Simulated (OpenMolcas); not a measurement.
**InSiH3ClO (SMILES [SiH3][O][In][Cl]): U-r2SCAN/ANO-RCC-VDZP (DKH2, RICD fitting)**

Aim: an energy scan of InSiH3ClO. 

Program for the calculation: OpenMolcas 26.06.

1 further run of the same task is left out (set aside as unsound or not needed). Runs told in other sessions of the task aren't counted.

### 1 The system as given

The species is InSiH3ClO (7 atoms), meant as a doublet with charge 0. As SMILES, `[SiH3][O][In][Cl]`. The coordinates come from a PBE0-D4/def2-TZVP relaxation. This is one conformer, not always the lowest.

Bond lengths: Si1–O2 1.634 Å, O2–In3 1.993 Å, In3–Cl4 2.351 Å, Si1–H5 1.491 Å, Si1–H6 1.486 Å, Si1–H7 1.491 Å. Angles: Si1–O2–In3 137.3°, O2–In3–Cl4 115.6°, O2–Si1–H5 111.6°, O2–Si1–H6 108.5°, O2–Si1–H7 111.6°, H5–Si1–H6 108.8°, H5–Si1–H7 107.5°, H6–Si1–H7 108.8°.

### 2 The energy along one coordinate at U-r2SCAN/ANO-RCC-VDZP (DKH2, RICD fitting)

point1.xyz reads:

```xyz
7
R = 1.471
Si     0.035296     0.986100     0.426196
O      0.203700    -0.441600     0.114500
In    -0.437600    -1.723300    -1.270600
Cl     0.330700    -3.933200    -1.041200
H      0.514896     1.851000    -0.689904
H      0.822396     1.299300     1.647296
H     -1.394704     1.327600     0.675296
```

calc.inp reads:

```
* ClH3InOSi Kohn-Sham DFT
>>> EXPORT MOLCAS_PRINT=2
&gateway
coord=point1.xyz
basis=ANO-RCC-VDZP
group=NoSym
ricd
&seward
&scf
uhf
spin=2
ksdft=2
1.0 MGGA_X_R2SCAN
1.0 MGGA_C_R2SCAN
iterations=100
prorbitals=0
>>> ForEach K in (1, 2, 3, 4, 5, 6, 7, 8, 9)
&gateway
coord=$CurrDir/point$K.xyz
basis=ANO-RCC-VDZP
group=NoSym
ricd
&seward
&scf
uhf
spin=2
ksdft=2
1.0 MGGA_X_R2SCAN
1.0 MGGA_C_R2SCAN
iterations=100
prorbitals=0
fileorb=$Project.UhfOrb
>>> EndDo
```

The run is started by

```sh
export MOLCAS_MEM=1860
pymolcas calc.inp > calc.log
```

The log of the run:

```text
--- Start Module: gateway ---
[...]
--- Stop Module: gateway /rc=_RC_ALL_IS_WELL_ ---
[...]
--- Start Module: seward ---
[...]
      Basis functions          108
--- Stop Module: seward /rc=_RC_ALL_IS_WELL_ ---
[...]
--- Start Module: scf ---
[...]
       Convergence after  15 Iterations
[...]
::    Total KS-DFT energy                           -6708.6123703531
[...]
      Total spin, S                                     0.5017285451
[...]
      Total electronic charge=   91.000000
      Total            charge=   -0.000000
[...]
      Dipole Moment (debye):
      Origin of the operator (angstrom)=   -0.2373   -1.0528   -0.7338
                   X= -1.6980E+00               Y=  1.7656E+00               Z= -1.6971E+00           Total=  2.9801E+00
      Quadrupole Moment (debye*angstrom):
[...]
--- Stop Module: scf /rc=_RC_ALL_IS_WELL_ ---
[...]
```

Run time: 5.8 min. Hardware: 1 thread of Arm Neoverse V1, shared host; peak memory 0.37 GiB.

The scan, from its lowest point:

| O2–Si1 (Å) | energy (kJ/mol) |
| --- | --- |
| 1.471 | 75.2 |
| 1.634 | 0.0 |
| 1.798 | 20.2 |
| 2.043 | 112.5 |
| 2.370 | 249.1 |
| 2.778 | 378.7 |
| 3.269 | 450.5 |
| 3.922 | 481.0 |
| 4.903 | 491.8 |

### 3 Results

Level: U-r2SCAN/ANO-RCC-VDZP (DKH2, RICD fitting).

```
                 quantity           value
lowest energy of the scan  -6708.64100 Eh
```

This program's gradients are faulty for this kind of reference, so any forces in the log can't be trusted; the energy can.
